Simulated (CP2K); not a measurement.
# A workflow on C2H8BN2P (SMILES C[B-]([NH3+])(P)C#N), part 3 of 4

CP2K 2026.2.

**4. The doublet anion: a structure relaxation at AM1 (run 3)**

Contents of molecule.pdb:

```
HETATM    1 C    MOL A   1       9.126   9.626  11.423  1.00  0.00           C
HETATM    2 B    MOL A   1       9.583  10.393  10.150  1.00  0.00           B
HETATM    3 N    MOL A   1      10.980  11.065  10.293  1.00  0.00           N
HETATM    4 P    MOL A   1       9.991   9.203   8.836  1.00  0.00           P
HETATM    5 C    MOL A   1       8.573  11.381   9.556  1.00  0.00           C
HETATM    6 N    MOL A   1       7.769  12.092   9.105  1.00  0.00           N
HETATM    7 H    MOL A   1       9.562   8.606  11.377  1.00  0.00           H
HETATM    8 H    MOL A   1       8.015   9.571  11.433  1.00  0.00           H
HETATM    9 H    MOL A   1       9.462  10.140  12.350  1.00  0.00           H
HETATM   10 H    MOL A   1      11.606  10.307  10.537  1.00  0.00           H
HETATM   11 H    MOL A   1      11.223  11.435   9.385  1.00  0.00           H
HETATM   12 H    MOL A   1      10.973  11.784  10.999  1.00  0.00           H
HETATM   13 H    MOL A   1       9.194   8.158   9.206  1.00  0.00           H
HETATM   14 H    MOL A   1       9.224   9.648   7.796  1.00  0.00           H
END
```

Contents of run.inp:

```
&FORCE_EVAL
    METHOD QS
    &DFT
        CHARGE -1
        MULTIPLICITY 2
        UKS T
        &QS
            METHOD AM1
            EPS_DEFAULT 1.0E-10
            &SE
                &COULOMB
                    CUTOFF [angstrom] 50
                    RC_RANGE [angstrom] 0
                &END COULOMB
                &EXCHANGE
                    CUTOFF [angstrom] 50
                    RC_RANGE [angstrom] 0
                &END EXCHANGE
            &END SE
        &END QS
        &POISSON
            PERIODIC NONE
            POISSON_SOLVER ANALYTIC
        &END POISSON
        &SCF
            SCF_GUESS ATOMIC
            EPS_SCF 1.0E-06
            MAX_SCF 40
            &OT ON
                MINIMIZER DIIS
                PRECONDITIONER FULL_SINGLE_INVERSE
            &END OT
            &OUTER_SCF
                EPS_SCF 1.0E-06
                MAX_SCF 5
            &END OUTER_SCF
        &END SCF
        &PRINT
            &MOMENTS
                PERIODIC F
                REFERENCE COM
                MAX_MOMENT 1
            &END MOMENTS
            &MULLIKEN OFF
            &END MULLIKEN
            &HIRSHFELD OFF
            &END HIRSHFELD
        &END PRINT
    &END DFT
    &SUBSYS
        &CELL
            ABC [angstrom] 19.8 19.9 20.6
            PERIODIC NONE
        &END CELL
        &TOPOLOGY
            COORD_FILE_NAME molecule.pdb
            COORD_FILE_FORMAT PDB
            CONN_FILE_FORMAT OFF
            &CENTER_COORDINATES
            &END CENTER_COORDINATES
        &END TOPOLOGY
    &END SUBSYS
&END FORCE_EVAL
&MOTION
    &GEO_OPT
        OPTIMIZER BFGS
        MAX_ITER 100
        MAX_FORCE 4.5E-04
        RMS_FORCE 3.0E-04
    &END GEO_OPT
    &PRINT
        &TRAJECTORY
            &EACH
                GEO_OPT 1
            &END EACH
        &END TRAJECTORY
        &FORCES ON
            &EACH
                GEO_OPT 1
            &END EACH
        &END FORCES
        &RESTART OFF
        &END RESTART
        &RESTART_HISTORY OFF
        &END RESTART_HISTORY
    &END PRINT
&END MOTION
&GLOBAL
    PROJECT_NAME run
    RUN_TYPE GEO_OPT
    PRINT_LEVEL LOW
&END GLOBAL
```

Started as:

```sh
OMP_NUM_THREADS=1 cp2k.psmp -i run.inp -o run.out
```

The log of the run:

```text
CP2K| version string:                                       CP2K version 2026.2
 CP2K| Input file name                                                   run.inp

 GLOBAL| Basis set file name                                           BASIS_SET
 GLOBAL| Potential file name                                           POTENTIAL
 GLOBAL| Coordinate file name                                       molecule.pdb
 GLOBAL| Method name                                                        CP2K
 GLOBAL| Project name                                                        run
 GLOBAL| Run type                                                        GEO_OPT
 GLOBAL| FFT library                                                       FFTW3
 GLOBAL| Diagonalization library                                       ScaLAPACK
 GLOBAL| Global print level                                                  LOW
 GLOBAL| Total number of message passing processes                             1
 GLOBAL| Number of threads for this process                                    1
 GLOBAL| CPU model name                                                  UNKNOWN

                                   2008 - 2015

 SEMIEMPIRICAL|                             Coulomb Integral cutoff/taper values
 SEMIEMPIRICAL| Cutoff [a.u.]                                             94.486
 SEMIEMPIRICAL| Taper  [a.u.]                                             94.486
 SEMIEMPIRICAL| Range  [a.u.]                                              0.000

 SEMIEMPIRICAL|                            Exchange Integral cutoff/taper values
 SEMIEMPIRICAL| Cutoff [a.u.]                                             94.486
 SEMIEMPIRICAL| Taper  [a.u.]                                             94.486
 SEMIEMPIRICAL| Range  [a.u.]                                              0.000

 TOTAL NUMBERS AND MAXIMUM NUMBERS

  Total number of            - Atomic kinds:                                   5
                             - Atoms:                                         14
                             - Shell sets:                                    20
                             - Shells:                                        20
                             - Primitive Cartesian functions:                120
                             - Cartesian basis functions:                     32
                             - Spherical basis functions:                     32

  Maximum angular momentum of the orbital basis functions:                     1

 SCF PARAMETERS         Density guess:                                    ATOMIC
                        --------------------------------------------------------
                        max_scf:                                              40
                        max_scf_history:                                       0
                        max_diis:                                              4
                        --------------------------------------------------------
                        eps_scf:                                        1.00E-06
                        eps_scf_history:                                0.00E+00
                        eps_diis:                                       0.00E+00
                        eps_eigval:                                     1.00E-05
                        --------------------------------------------------------
                        level_shift [a.u.]:                             0.000000
                        --------------------------------------------------------
                        Outer loop SCF in use
                        No variables optimised in outer loop
                        eps_scf                                         1.00E-06
                        max_scf                                                5
                        No outer loop optimization
                        step_size                                       5.00E-01

 BFGS| Use rational function optimization for step estimation:                NO
 BFGS| Use model Hessian for initial guess:                                  YES
 BFGS| Restart Hessian:                                                       NO
 BFGS| Trust radius:                                                       0.472

 *******************************************************************************
 ***                     STARTING GEOMETRY OPTIMIZATION                      ***
 ***                                   BFGS                                  ***
 *******************************************************************************

 Extrapolation method: initial_guess

 Spin 1

 Number of electrons:                                                         18
 Number of occupied orbitals:                                                 18
 Number of molecular orbitals:                                                18

 Spin 2

 Number of electrons:                                                         17
 Number of occupied orbitals:                                                 17
 Number of molecular orbitals:                                                17

 Number of orbital functions:                                                 32
 Number of independent orbital functions:                                     32

 SCF WAVEFUNCTION OPTIMIZATION

[... 80 lines left out ...]
  Step     Update method      Time    Convergence         Total energy    Change
[... 32 lines left out ...]
 OPT| Total energy [hartree]                                      -35.9196657231
[... 94 lines left out ...]
  outer SCF loop converged in   2 iterations or   45 steps
[... 29 lines left out ...]
 OPT| Convergence limit for maximum gradient                        0.0004500000
[... 90 lines left out ...]
  Total energy [eV]:                                         -977.66325393485408
[... 28 lines left out ...]
 OPT| Maximum step size is converged                                          NO
[... 70 lines left out ...]
  outer SCF iter =    1 RMS gradient =   0.11E-05 energy =        -35.9294127339
[... 36 lines left out ...]
 SE_DIPOLE| Derivative [a.u.]       0.00000000       0.00000000       0.00000000
[... 68 lines left out ...]
  Step     Update method      Time    Convergence         Total energy    Change
[... 32 lines left out ...]
 OPT| Total energy [hartree]                                      -35.9303428286
[... 69 lines left out ...]
  *** SCF run converged in    24 steps ***
[... 34 lines left out ...]
 OPT| Convergence limit for maximum step size                       0.0030000000
[... 66 lines left out ...]
  Total energy [eV]:                                         -977.73665902776600
[... 28 lines left out ...]
 OPT| Maximum step size is converged                                          NO
[... 68 lines left out ...]
  Heat of formation [kcal/mol]:                                -2.50399361074824
[... 28 lines left out ...]
 OPT| Convergence limit for RMS step size                           0.0015000000
[... 67 lines left out ...]
  outer SCF iter =    1 RMS gradient =   0.93E-06 energy =        -35.9312860784
[... 27 lines left out ...]
 OPT| RMS step size is converged                                              NO
[... 62 lines left out ...]
 OPT| Convergence limit for RMS gradient                            0.0003000000
[... 64 lines left out ...]
 SE_DIPOLE| Moment [Debye]          0.23592637       1.41381733       0.07567875
[... 30 lines left out ...]
 OPT| RMS gradient is converged                                              YES
[... 64 lines left out ...]
 SE_DIPOLE| Derivative [a.u.]       0.00000000       0.00000000       0.00000000
[... 68 lines left out ...]
  Step     Update method      Time    Convergence         Total energy    Change
[... 32 lines left out ...]
 OPT| Total energy [hartree]                                      -35.9318905699
[... 69 lines left out ...]
  *** SCF run converged in    15 steps ***
[... 34 lines left out ...]
 OPT| Convergence limit for maximum step size                       0.0030000000
[... 66 lines left out ...]
  Total energy [eV]:                                         -977.75659500984159
[... 28 lines left out ...]
 OPT| Maximum step size is converged                                          NO
[... 68 lines left out ...]
  Heat of formation [kcal/mol]:                                -2.91487613274637
[... 28 lines left out ...]
 OPT| Convergence limit for RMS step size                           0.0015000000
[... 67 lines left out ...]
  outer SCF iter =    1 RMS gradient =   0.99E-06 energy =        -35.9318986971
[... 27 lines left out ...]
 OPT| RMS step size is converged                                              NO
[... 67 lines left out ...]
  outer SCF loop converged in   1 iterations or   14 steps
[... 29 lines left out ...]
 OPT| Convergence limit for maximum gradient                        0.0004500000
[... 66 lines left out ...]
 SE_DIPOLE| Dipole type                                             non-periodic
[... 28 lines left out ...]
 OPT| Maximum gradient is converged                                          YES
[... 66 lines left out ...]
 SE_DIPOLE| Moment [a.u.]           0.09385861       0.55212582       0.03191784
[... 30 lines left out ...]
 OPT| Convergence limit for RMS gradient                            0.0003000000
[... 64 lines left out ...]
 SE_DIPOLE| Moment [Debye]          0.24060264       1.40253497       0.08307297
[... 30 lines left out ...]
 OPT| RMS gradient is converged                                              YES
[... 64 lines left out ...]
 SE_DIPOLE| Derivative [a.u.]       0.00000000       0.00000000       0.00000000
[... 68 lines left out ...]
  Step     Update method      Time    Convergence         Total energy    Change
[... 32 lines left out ...]
 OPT| Total energy [hartree]                                      -35.9319063903
[... 8 lines left out ...]
 OPT| Maximum step size                                             0.0022834282
 OPT| Convergence limit for maximum step size                       0.0030000000
 OPT| Maximum step size is converged                                         YES
 OPT|
 OPT| RMS step size                                                 0.0008805244
 OPT| Convergence limit for RMS step size                           0.0015000000
 OPT| RMS step size is converged                                             YES
 OPT|
 OPT| Maximum gradient                                              0.0001077909
 OPT| Convergence limit for maximum gradient                        0.0004500000
 OPT| Maximum gradient is converged                                          YES
 OPT|
 OPT| RMS gradient                                                  0.0000495666
 OPT| Convergence limit for RMS gradient                            0.0003000000
 OPT| RMS gradient is converged                                              YES
 OPT| **************************************************************************
 OPT| Estimated peak process memory after this step [MiB]                    141

 *******************************************************************************
 ***                    GEOMETRY OPTIMIZATION COMPLETED                      ***
 *******************************************************************************

 write_final_structure: Optimization converged, writing XYZ file gladly:
  run-FINAL-1_48.xyz

 write_final_structure: Optimization converged, writing CIF file gladly:
  run-FINAL-1_48.cif

 write_final_structure: Done!

                    Reevaluating energy at the minimum

 Extrapolation method: ASPC

 Spin 1

 Number of electrons:                                                         18
 Number of occupied orbitals:                                                 18
 Number of molecular orbitals:                                                18

 Spin 2

 Number of electrons:                                                         17
 Number of occupied orbitals:                                                 17
 Number of molecular orbitals:                                                17

 Number of orbital functions:                                                 32
 Number of independent orbital functions:                                     32

 SCF WAVEFUNCTION OPTIMIZATION

  ----------------------------------- OT ---------------------------------------
  Minimizer      : DIIS                : direct inversion
                                         in the iterative subspace
                                         using   7 DIIS vectors
                                         safer DIIS on
  Preconditioner : FULL_SINGLE_INVERSE : inversion of
                                         H + eS - 2*(Sc)(c^T*H*c+const)(Sc)^T
  Precond_solver : DEFAULT
  stepsize       :    0.08000000                  energy_gap     :    0.08000000
  eps_taylor     :   0.10000E-15                  max_taylor     :             4
  ----------------------------------- OT ---------------------------------------

  Step     Update method      Time    Convergence         Total energy    Change
  ------------------------------------------------------------------------------
     1 OT DIIS     0.80E-01    0.0     0.00014052       -35.9318976968 -3.59E+01
     2 OT DIIS     0.80E-01    0.0     0.00012388       -35.9318993587 -1.66E-06
     3 OT DIIS     0.80E-01    0.0     0.00005850       -35.9319048889 -5.53E-06
[... 8 lines of this table left out ...]
    12 OT DIIS     0.80E-01    0.0     0.00000095       -35.9319063899 -3.19E-10

  *** SCF run converged in    12 steps ***

  Core-core repulsion energy [eV]:                           2777.74800305078452
  Core Hamiltonian energy [eV]:                             -1531.12951439633594
  Two-electron integral energy [eV]:                        -4448.75077225434688
  Electronic energy [eV]:                                   -3755.50490052350960

  Total energy [eV]:                                         -977.75689747272486

  Atomic reference energy [eV]:                               977.63024427167477
  Heat of formation [kcal/mol]:                                -2.92069243228594

  outer SCF iter =    1 RMS gradient =   0.95E-06 energy =        -35.9319063899
  outer SCF loop converged in   1 iterations or   12 steps

 SE_DIPOLE| Dipole type                                             non-periodic
 SE_DIPOLE| Moment [a.u.]           0.09447924       0.55062200       0.03286623
 SE_DIPOLE| Moment [Debye]          0.24014226       1.39954139       0.08353762
 SE_DIPOLE| Derivative [a.u.]       0.00000000       0.00000000       0.00000000

 ENERGY| Total FORCE_EVAL ( QS ) energy [hartree]            -35.931906389874570

 MEMORY| Estimated peak process memory [MiB]                                 141

 -------------------------------------------------------------------------------
 -                                                                             -
 -                                T I M I N G                                  -
 -                                                                             -
 -------------------------------------------------------------------------------
 SUBROUTINE                       CALLS  ASD         SELF TIME        TOTAL TIME
                                MAXIMUM       AVERAGE  MAXIMUM  AVERAGE  MAXIMUM
 CP2K                                 1  1.0    0.002    0.002   11.440   11.440
 cp_geo_opt                           1  2.0    0.000    0.000   11.432   11.432
 geoopt_bfgs                          1  3.0    0.007    0.007   11.432   11.432
 cp_eval_at                          50  4.0    0.004    0.004   11.391   11.391
 qs_forces                           49  5.0    0.004    0.004   11.263   11.263
 qs_energies                         50  6.0    0.002    0.002   11.209   11.209
 scf_env_do_scf                      50  7.0    0.003    0.003   11.075   11.075
 scf_env_do_scf_inner_loop          990  8.0    0.044    0.044   10.622   10.622
 qs_scf_new_mos                     990  9.0    0.004    0.004    9.467    9.467
 qs_scf_loop_do_ot                  990 10.0    0.005    0.005    9.464    9.464
 ot_scf_mini                        990 11.0    0.010    0.010    8.946    8.946
 dbcsr_multiply_generic           40344 14.2    0.534    0.534    8.439    8.439
 ot_mini                            990 12.0    0.005    0.005    6.541    6.541
 qs_ot_get_derivative              1980 13.0    0.006    0.006    5.463    5.463
 qs_ot_get_derivative_taylor       1769 14.0    0.023    0.023    3.707    3.707
 -------------------------------------------------------------------------------

 -------------------------------------------------------------------------------
```

It took 12 s on 1 thread of Arm Neoverse V2, shared host.

Steps, from the record of the run:

```
step  energy from the first frame kept (eV)  largest force (eV/Å)
   1                                 0.0000                2.1016
   3                                -0.1258                0.6909
   5                                -0.1686                0.3028
   7                                -0.1756                0.1054
   9                                -0.1773                0.0490
  11                                -0.1785                0.0747
  13                                -0.1805                0.0758
  15                                -0.1834                0.1076
  17                                -0.1868                0.0872
  19                                -0.1875                0.3160
  21                                -0.1901                0.0456
  23                                -0.1911                0.0428
  25                                -0.1919                0.0187
  27                                -0.1921                0.0137
  29                                -0.1923                0.0443
  31                                -0.1926                0.0208
  33                                -0.1928                0.0224
  35                                -0.1930                0.0217
  37                                -0.1931                0.0191
  39                                -0.1933                0.0257
  41                                -0.1934                0.0173
  43                                -0.1935                0.0193
  45                                -0.1936                0.0129
  47                                -0.1936                0.0076
  49                                -0.1936                0.0075
```

After the run. Bond lengths: C1–B2 1.563 Å, B2–N3 1.489 Å, B2–P4 1.875 Å, B2–C5 1.547 Å, C5–N6 1.168 Å, C1–H7 1.110 Å, C1–H8 1.112 Å, C1–H9 1.113 Å, N3–H10 1.016 Å, N3–H11 1.016 Å, N3–H12 1.207 Å, P4–H13 1.365 Å, P4–H14 1.367 Å. Some angles: C1–B2–N3 118.9°, C1–B2–P4 103.5°, C1–B2–C5 112.3°, N3–B2–P4 102.2°, N3–B2–C5 115.4°, P4–B2–C5 101.4°, B2–C5–N6 178.6°, B2–C1–H7 108.1°, B2–C1–H8 111.1°, B2–C1–H9 109.4°.

(Continued in part 4 of 4.)
